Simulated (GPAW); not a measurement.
Runs of GPAW 26.7.0 on Fe3Si. The structure is tetragonal, space group P4/mmm (No. 123). The conventional cell has a = 2.836 Å, b = 2.836 Å, c = 5.507 Å, α = 90.00°, β = 90.00°, γ = 90.00°. Around Fe (site symmetry 4mm) lie 4 Si at 2.41 Å and 5 Fe at 2.46 to 2.67 Å. Fe (site symmetry 4/mmm) has 8 Fe at 2.46 Å and 2 Si at 2.75 Å as nearest neighbours. Si (site symmetry 4/mmm) is surrounded by 10 Fe at 2.41 to 2.75 Å. Measurements of this composition are mostly on another form, of space group No. 225.

```tsv
task	level	potentials or basis	U	k mesh	band path	band points	pressure (GPa)	moment (μB)	largest force (eV/Å)
band structure	PBEsol+U	PAW data sets generated in the run's folder for this functional, pw	Fe d U = 2 eV	7 × 7 × 4	GXMGZRAZ,XR,MA	80	5.9	6.79	0.24
band structure	LDA	the program's PAW data sets (release 1.2.1) made for this functional, pw	-	8 × 8 × 4	GXMGZRAZ,XR,MA	80	(a)	4.54	0.15
band structure	PBEsol+U	PAW data sets generated in the run's folder for this functional, pw	Fe d U = 4 eV	7 × 7 × 4	GXMGZRAZ,XR,MA	80	22.0	(c)	(d)
band structure	PBEsol+U	PAW data sets generated in the run's folder for this functional, pw	Fe d U = 1 eV	7 × 7 × 4	GXMGZRAZ,XR,MA	80	-2.2	5.75	0.05
band structure	PBEsol	PAW data sets generated in the run's folder for this functional, pw	-	7 × 7 × 4	GXMGZRAZ,XR,MA	80	-5.9	5.01	0.05
band structure	PBEsol+U	PAW data sets generated in the run's folder for this functional, pw	Fe d U = 3 eV	7 × 7 × 4	GXMGZRAZ,XR,MA	80	15.1	7.69	(b)
```

Alike in all rows: spin collinear, ferromagnetic start; cell as given; cutoff (eV) 600; smearing fermi-dirac 0.05 eV.

**Question.** Estimate the missing entries.

**Answer.** (a) -15.9; (b) 0.19; (c) 8.21; (d) 0.03.

Caveats: the U is typed as a test and isn't derived for this compound (some runs).

Wall time of the runs with 4 atoms in the input: LDA band structure, 3.4 min on one thread of Arm Neoverse V2; PBEsol band structure, 4 min on one thread of Arm Neoverse V1; PBEsol+U band structure (4 runs), 4.1 to 4.7 min each on one thread of Arm Neoverse V1. Each time covers all that its run computed. The hosts were shared with other jobs, which can slow a run.
